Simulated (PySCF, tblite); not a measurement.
# C₇H₇FO: changes of charge, part 2 of 3

tblite 0.8.0 and PySCF 2.14.0. Atoms count from 0.

### 9 Vibrational analysis with GFN2-xTB

What the job is given:

```
{"job": {"kind": "ir", "xc": "GFN2-xTB", "basis": "xTB"}, "charge": 1, "multiplicity": 2}
C      2.676591     0.362322     0.596078
O      1.682080    -0.619140     0.441700
C      0.416147    -0.341367     0.290322
C     -0.446335    -1.481840     0.141723
C     -1.799929    -1.317217    -0.024791
C     -2.350125    -0.037298    -0.051940
C     -1.499366     1.080525     0.095661
F     -2.038910     2.283001     0.069087
C     -0.140048     0.955827     0.263654
H      2.721671     1.027143    -0.273673
H      2.503145     0.973479     1.488811
H      3.619227    -0.175283     0.696390
H      0.009332    -2.460516     0.163670
H     -2.441533    -2.177877    -0.136120
H     -3.410575     0.124556    -0.184006
H      0.463115     1.844501     0.368992
```

What it wrote:

```text
mode    cm-1     km/mol
  1      90.7      0.23
  2     119.7      7.44
  3     191.7      4.10
  4     195.8     10.71
  5     224.4      0.43
  6     377.0      1.61
  7     383.0      1.85
  8     443.4      2.04
  9     472.1      9.98
 10     508.8      2.77
 11     536.8      4.62
 12     607.7      8.50
 13     716.0     12.69
 14     778.9     57.84
 15     825.0     23.55
 16     880.9      6.71
 17     925.9      1.79
 18     941.4     17.76
 19     978.3     18.43
 20    1029.0     39.90
 21    1051.4      0.66
 22    1089.2      8.64
 23    1117.3      2.93
 24    1137.9     24.18
 25    1188.2     61.84
 26    1223.3     17.38
 27    1276.6     46.83
 28    1340.2     16.81
 29    1359.5     71.03
 30    1392.4     39.06
 31    1395.8     19.28
 32    1408.7     34.16
 33    1418.2    154.36
 34    1481.1    175.04
 35    1553.6     16.73
 36    2933.6      3.21
 37    2947.1     52.02
 38    3035.5     28.36
 39    3092.0     22.79
 40    3099.6     12.40
 41    3110.4     31.77
 42    3111.3      0.78
ZPE 310.966  H(298)-E 335.458  G(298)-E 222.706 kJ/mol  S 378.17 J/(mol K)
```

The strongest bands and the atoms that carry them (share of the mass-weighted mode):

| cm⁻¹ | km/mol | atoms |
| --- | --- | --- |
| 779 | 57.8 | H12 20 %, H14 17 %, H13 15 %, C3 15 % |
| 1029 | 39.9 | O1 34 %, C0 34 % |
| 1188 | 61.8 | H15 34 %, C6 15 %, C8 12 % |
| 1277 | 46.8 | C2 37 %, C6 12 %, O1 11 % |
| 1360 | 71.0 | H9 33 %, H10 33 % |
| 1418 | 154.4 | C2 36 %, C4 12 % |
| 1481 | 175.0 | C6 22 %, C5 21 %, C3 19 %, C4 11 % |
| 2947 | 52.0 | H9 50 %, H10 46 % |

### 10 Optimising the geometry at PBE0-D3(BJ)/def2-SVP

This step treats C7H7FO+ (doublet), labelled `CO[C]1C=C(F)C=C[CH+]1` (the label fixes atoms and charge, not where charge and spin sit).

The job, as its differences from that of step 9:

```diff
@@ -1,2 +1,2 @@
-{"job": {"kind": "ir", "xc": "GFN2-xTB", "basis": "xTB"}, "charge": 1, "multiplicity": 2}
+{"job": {"xc": "PBE0", "basis": "def2-SVP", "d3": "d3bj", "grid": 1, "kind": "geom"}, "charge": 1, "multiplicity": 2}
 C      2.676591     0.362322     0.596078
```

What it wrote:

```text
step   0  E = -444.89874477  max force = 0.021393
step   1  E = -444.89946096  max force = 0.006171
step   2  E = -444.90039183  max force = 0.003154
step   3  E = -444.90052405  max force = 0.002606
step   4  E = -444.90068367  max force = 0.001267
step   5  E = -444.90070045  max force = 0.001766
step   6  E = -444.90074761  max force = 0.000581
step   7  E = -444.90076510  max force = 0.001411
step   8  E = -444.90077301  max force = 0.001047
step   9  E = -444.90078588  max force = 0.000308
optimisation converged
```

Wall time 3.7 min (1 thread of Arm Neoverse V1, shared host); peak memory 0.88 GiB.

Relaxation path:

| step | energy from step 0 (eV) | largest force component (eV/Å) |
| --- | --- | --- |
| 0 | 0.0000 | 1.1001 |
| 1 | -0.0195 | 0.3173 |
| 2 | -0.0448 | 0.1622 |
| 3 | -0.0484 | 0.1340 |
| 4 | -0.0528 | 0.0652 |
| 5 | -0.0532 | 0.0908 |
| 6 | -0.0545 | 0.0299 |
| 7 | -0.0550 | 0.0726 |
| 8 | -0.0552 | 0.0538 |
| 9 | -0.0555 | 0.0158 |

Distances of close pairs at the start and the end, largest changes first:

| bond | before (Å) | after (Å) | change (Å) |
| --- | --- | --- | --- |
| C0–O1 | 1.406 | 1.431 | +0.026 |
| C5–C6 | 1.412 | 1.432 | +0.019 |
| C6–F7 | 1.318 | 1.301 | -0.018 |
| C3–H12 | 1.080 | 1.092 | +0.012 |
| C4–H13 | 1.079 | 1.092 | +0.012 |
| C5–H14 | 1.081 | 1.093 | +0.012 |
| C8–H15 | 1.079 | 1.090 | +0.011 |
| O1–C2 | 1.305 | 1.295 | -0.010 |

The next job starts from the end point, and lists it.

| at the end point | value |
| --- | --- |
| point group (found at 0.08 Å tolerance) | Cs |
| rotational constants (GHz, main isotopes) | 2.826, 1.279, 0.885 |
| ⟨S²⟩ | 0.775 |

### 11 Harmonic vibrations (C7H7FO+ (doublet), CO[C]1C=C(F)C=C[CH+]1): PBE0-D3(BJ)/def2-SVP

What the job is given:

```
{"job": {"xc": "PBE0", "basis": "def2-SVP", "d3": "d3bj", "grid": 2, "kind": "hessian"}, "charge": 1, "multiplicity": 2}
C      2.589097     0.318477     1.003796
O      1.567095    -0.660908     0.791506
C      0.373310    -0.350013     0.397854
C     -0.517443    -1.480082     0.252116
C     -1.820325    -1.283895    -0.160526
C     -2.263824     0.011199    -0.438195
C     -1.364907     1.116219    -0.292564
F     -1.826494     2.299622    -0.571676
C     -0.064054     0.964767     0.120974
H      2.809320     0.837501     0.059569
H      2.268191     1.030804     1.777727
H      3.467023    -0.239562     1.343286
H     -0.114836    -2.469453     0.480006
H     -2.499773    -2.131003    -0.270735
H     -3.285473     0.216385    -0.768012
H      0.579284     1.838784     0.219259
```

What it wrote:

```text
coarse grid: 14120 points
cycle   1  E = -444.7539270512  dE =  1.794e+00  |g| = 4.359e-01  |ddm| = 3.340e+00
cycle   2  E = -444.6458637033  dE =  1.081e-01  |g| = 7.018e-01  |ddm| = 9.900e-01
cycle   3  E = -444.8263059365  dE = -1.804e-01  |g| = 1.048e-01  |ddm| = 6.531e-01
cycle   4  E = -444.8303042359  dE = -3.998e-03  |g| = 5.225e-02  |ddm| = 1.452e-01
cycle   5  E = -444.8315575279  dE = -1.253e-03  |g| = 1.510e-02  |ddm| = 6.202e-02
cycle   6  E = -444.8316878917  dE = -1.304e-04  |g| = 7.730e-03  |ddm| = 2.350e-02
cycle   7  E = -444.8317418205  dE = -5.393e-05  |g| = 3.145e-03  |ddm| = 1.272e-02
cycle   8  E = -444.8317568305  dE = -1.501e-05  |g| = 2.097e-03  |ddm| = 7.950e-03
cycle   9  E = -444.8317622174  dE = -5.387e-06  |g| = 5.821e-04  |ddm| = 4.921e-03
final grid: 138872 points
cycle  10  E = -444.9007880981  dE = -3.141e-05  |g| = 7.879e-03  |ddm| = 3.588e-02
cycle  11  E = -444.9007404480  dE =  4.765e-05  |g| = 1.371e-02  |ddm| = 1.767e-02
cycle  12  E = -444.9008136784  dE = -7.323e-05  |g| = 1.588e-03  |ddm| = 1.175e-02
cycle  13  E = -444.9008149499  dE = -1.271e-06  |g| = 3.960e-04  |ddm| = 1.910e-03
cycle  14  E = -444.9008150381  dE = -8.819e-08  |g| = 1.550e-04  |ddm| = 5.840e-04
cycle  15  E = -444.9008150700  dE = -3.189e-08  |g| = 8.994e-05  |ddm| = 3.165e-04
cycle  16  E = -444.9008150858  dE = -1.586e-08  |g| = 5.240e-05  |ddm| = 2.764e-04
cycle  17  E = -444.9008150912  dE = -5.318e-09  |g| = 2.034e-05  |ddm| = 1.876e-04
cycle  18  E = -444.9008150919  dE = -7.690e-10  |g| = 9.212e-06  |ddm| = 8.100e-05
cycle  19  E = -444.9008150920  dE = -8.640e-11  |g| = 3.002e-06  |ddm| = 1.793e-05
converged SCF energy = -444.9008150920

mode    cm-1
  1     122.1
  2     157.3
  3     209.2
  4     211.9
  5     252.1
  6     407.2
  7     423.6
  8     464.3
  9     488.9
 10     559.6
 11     595.6
 12     654.2
 13     737.7
 14     791.8
 15     868.9
 16     920.5
 17     958.5
 18     991.9
 19    1009.2
 20    1030.7
 21    1105.0
 22    1140.1
 23    1145.8
 24    1187.8
 25    1257.5
 26    1309.8
 27    1400.5
 28    1435.9
 29    1444.6
 30    1455.6
 31    1465.8
 32    1468.4
 33    1575.4
 34    1593.2
 35    1663.1
 36    3071.9
 37    3185.8
 38    3237.8
 39    3238.6
 40    3243.9
 41    3253.9
 42    3263.2
ZPE 328.966  H(298)-E 352.122  G(298)-E 242.034 kJ/mol  S 369.24 J/(mol K)
```

Wall time 28 min (1 thread of Arm Neoverse V1, shared host); peak memory 2.6 GiB.

Zero-point energy 328.97 kJ/mol (xTB gave 310.97).

### 12 Single point (C₇H₇FO): wB97X-D3(BJ)/ma-def2-SVP

Geometry: PBE0-D3(BJ)/def2-SVP, that of another charge or spin state.

The job, as its differences from that of step 11:

```diff
@@ -1,2 +1,2 @@
-{"job": {"xc": "PBE0", "basis": "def2-SVP", "d3": "d3bj", "grid": 2, "kind": "hessian"}, "charge": 1, "multiplicity": 2}
+{"job": {"kind": "sp", "xc": "wB97X", "basis": "ma-def2-SVP", "d3": "d3bj", "grid": 2}, "charge": 0, "multiplicity": 1}
 C      2.589097     0.318477     1.003796
```

What it wrote:

```text
coarse grid: 14120 points
cycle   1  E = -445.6817852212  dE =  1.963e+00  |g| = 6.468e-01  |ddm| = 9.517e+00
cycle   2  E = -445.7077270677  dE = -2.594e-02  |g| = 6.068e-01  |ddm| = 2.679e+00
cycle   3  E = -445.7708246048  dE = -6.310e-02  |g| = 7.504e-02  |ddm| = 1.426e+00
cycle   4  E = -445.7719139818  dE = -1.089e-03  |g| = 3.022e-02  |ddm| = 1.827e-01
cycle   5  E = -445.7721313617  dE = -2.174e-04  |g| = 7.706e-03  |ddm| = 8.789e-02
cycle   6  E = -445.7721457705  dE = -1.441e-05  |g| = 2.159e-03  |ddm| = 2.320e-02
cycle   7  E = -445.7721471095  dE = -1.339e-06  |g| = 6.848e-04  |ddm| = 5.639e-03
final grid: 138872 points
cycle   8  E = -445.8383862609  dE = -2.492e-05  |g| = 5.829e-03  |ddm| = 1.206e-01
cycle   9  E = -445.8383857434  dE =  5.175e-07  |g| = 6.337e-03  |ddm| = 2.075e-02
cycle  10  E = -445.8383925245  dE = -6.781e-06  |g| = 3.409e-04  |ddm| = 9.153e-03
cycle  11  E = -445.8383925536  dE = -2.906e-08  |g| = 1.830e-04  |ddm| = 1.581e-03
cycle  12  E = -445.8383925626  dE = -8.970e-09  |g| = 5.244e-05  |ddm| = 5.884e-04
converged SCF energy = -445.8383925626
```

Wall time 13 s (1 thread of Arm Neoverse V1, shared host); peak memory 0.96 GiB.

### 13 Single point (C₇H₇FO+ (doublet), CO[C]1C=C(F)C=C[CH+]1): wB97X-D3(BJ)/ma-def2-SVP

Geometry: PBE0-D3(BJ)/def2-SVP.

The job, as its differences from that of step 12:

```diff
@@ -1,2 +1,2 @@
-{"job": {"kind": "sp", "xc": "wB97X", "basis": "ma-def2-SVP", "d3": "d3bj", "grid": 2}, "charge": 0, "multiplicity": 1}
+{"job": {"kind": "sp", "xc": "wB97X", "basis": "ma-def2-SVP", "d3": "d3bj", "grid": 2}, "charge": 1, "multiplicity": 2}
 C      2.589097     0.318477     1.003796
```

What it wrote:

```text
final grid: 138872 points
cycle   1  E = -445.5249862093  dE = -2.253e-02  |g| = 1.589e-01  |ddm| = 1.064e+00
cycle   2  E = -445.5301699576  dE = -5.184e-03  |g| = 1.321e-01  |ddm| = 5.788e-01
cycle   3  E = -445.5374891069  dE = -7.319e-03  |g| = 2.269e-02  |ddm| = 2.426e-01
cycle   4  E = -445.5377984146  dE = -3.093e-04  |g| = 8.512e-03  |ddm| = 4.076e-02
cycle   5  E = -445.5379659523  dE = -1.675e-04  |g| = 5.155e-03  |ddm| = 3.106e-02
cycle   6  E = -445.5380287506  dE = -6.280e-05  |g| = 2.344e-03  |ddm| = 1.928e-02
cycle   7  E = -445.5380445832  dE = -1.583e-05  |g| = 1.388e-03  |ddm| = 9.957e-03
cycle   8  E = -445.5380499450  dE = -5.362e-06  |g| = 6.849e-04  |ddm| = 6.440e-03
cycle   9  E = -445.5380519972  dE = -2.052e-06  |g| = 3.055e-04  |ddm| = 3.966e-03
cycle  10  E = -445.5380523662  dE = -3.690e-07  |g| = 1.579e-04  |ddm| = 1.799e-03
cycle  11  E = -445.5380524549  dE = -8.869e-08  |g| = 7.709e-05  |ddm| = 1.016e-03
cycle  12  E = -445.5380524720  dE = -1.709e-08  |g| = 4.689e-05  |ddm| = 2.986e-04
cycle  13  E = -445.5380524836  dE = -1.168e-08  |g| = 3.565e-05  |ddm| = 2.602e-04
cycle  14  E = -445.5380524897  dE = -6.075e-09  |g| = 2.762e-05  |ddm| = 1.580e-04
converged SCF energy = -445.5380524897
```

It took 33 s on 1 thread of Arm Neoverse V1, shared host; peak memory 1.1 GiB.

### 14 Single point (C₇H₇FO): wB97X-D3(BJ)/ma-def2-SVP in N,N-dimethylformamide

Geometry: PBE0-D3(BJ)/def2-SVP.

What the job is given:

```
{"job": {"kind": "sp", "xc": "wB97X", "basis": "ma-def2-SVP", "d3": "d3bj", "grid": 2, "solvent": "N,N-dimethylformamide"}, "charge": 0, "multiplicity": 1}
C      2.629654     0.389955     0.592664
O      1.730020    -0.673082     0.447597
C      0.421766    -0.399680     0.289512
C     -0.434096    -1.502303     0.144591
C     -1.797024    -1.301654    -0.021829
C     -2.342388    -0.015568    -0.048493
C     -1.475598     1.055958     0.096461
F     -1.961558     2.296892     0.075967
C     -0.103165     0.896452     0.264930
H      2.631118     1.050055    -0.292724
H      2.406417     0.997141     1.487692
H      3.626577    -0.054269     0.705264
H      0.000823    -2.502432     0.166840
H     -2.456413    -2.165448    -0.134137
H     -3.410258     0.163418    -0.178066
H      0.513808     1.787495     0.372112
```

What it wrote:

```text
final grid: 138872 points
cycle   1  E = -445.8551563010  dE = -7.454e-04  |g| = 1.533e-02  |ddm| = 8.238e-01
cycle   2  E = -445.8552244169  dE = -6.812e-05  |g| = 1.013e-02  |ddm| = 2.245e-01
cycle   3  E = -445.8552466870  dE = -2.227e-05  |g| = 3.006e-03  |ddm| = 3.197e-02
cycle   4  E = -445.8552499664  dE = -3.279e-06  |g| = 1.349e-03  |ddm| = 2.690e-02
cycle   5  E = -445.8552505399  dE = -5.735e-07  |g| = 2.225e-04  |ddm| = 9.843e-03
cycle   6  E = -445.8552505600  dE = -2.012e-08  |g| = 8.761e-05  |ddm| = 1.204e-03
cycle   7  E = -445.8552505639  dE = -3.851e-09  |g| = 2.473e-05  |ddm| = 8.144e-04
converged SCF energy = -445.8552505639
```

Run time: 13 s. Hardware: 1 thread of Arm Neoverse V1, shared host; peak memory 1.2 GiB.

### 15 Single point (C7H7FO+ (doublet), CO[C]1C=C(F)C=C[CH+]1): wB97X-D3(BJ)/ma-def2-SVP in N,N-dimethylformamide

Geometry: PBE0-D3(BJ)/def2-SVP.

What the job is given:

```
{"job": {"kind": "sp", "xc": "wB97X", "basis": "ma-def2-SVP", "d3": "d3bj", "grid": 2, "solvent": "N,N-dimethylformamide"}, "charge": 1, "multiplicity": 2}
C      2.589097     0.318477     1.003796
O      1.567095    -0.660908     0.791506
C      0.373310    -0.350013     0.397854
C     -0.517443    -1.480082     0.252116
C     -1.820325    -1.283895    -0.160526
C     -2.263824     0.011199    -0.438195
C     -1.364907     1.116219    -0.292564
F     -1.826494     2.299622    -0.571676
C     -0.064054     0.964767     0.120974
H      2.809320     0.837501     0.059569
H      2.268191     1.030804     1.777727
H      3.467023    -0.239562     1.343286
H     -0.114836    -2.469453     0.480006
H     -2.499773    -2.131003    -0.270735
H     -3.285473     0.216385    -0.768012
H      0.579284     1.838784     0.219259
```

What it wrote:

```text
final grid: 138872 points
cycle   1  E = -445.6212639853  dE = -7.099e-04  |g| = 1.534e-02  |ddm| = 6.764e-01
cycle   2  E = -445.6213168319  dE = -5.285e-05  |g| = 1.384e-02  |ddm| = 1.460e-01
cycle   3  E = -445.6213908336  dE = -7.400e-05  |g| = 2.362e-03  |ddm| = 2.726e-02
cycle   4  E = -445.6213994990  dE = -8.665e-06  |g| = 1.322e-03  |ddm| = 2.019e-02
cycle   5  E = -445.6214030687  dE = -3.570e-06  |g| = 7.283e-04  |ddm| = 6.219e-03
cycle   6  E = -445.6214061366  dE = -3.068e-06  |g| = 6.317e-04  |ddm| = 3.422e-03
cycle   7  E = -445.6214094362  dE = -3.300e-06  |g| = 4.049e-04  |ddm| = 4.843e-03
cycle   8  E = -445.6214110934  dE = -1.657e-06  |g| = 2.439e-04  |ddm| = 4.025e-03
cycle   9  E = -445.6214116556  dE = -5.621e-07  |g| = 1.218e-04  |ddm| = 2.854e-03
cycle  10  E = -445.6214117654  dE = -1.098e-07  |g| = 7.293e-05  |ddm| = 1.222e-03
cycle  11  E = -445.6214117917  dE = -2.630e-08  |g| = 3.476e-05  |ddm| = 5.461e-04
cycle  12  E = -445.6214117971  dE = -5.455e-09  |g| = 2.365e-05  |ddm| = 2.348e-04
converged SCF energy = -445.6214117971
```

Wall time 28 s (1 thread of Arm Neoverse V1, shared host); peak memory 1.1 GiB.

(Continued in part 3 of 3.)
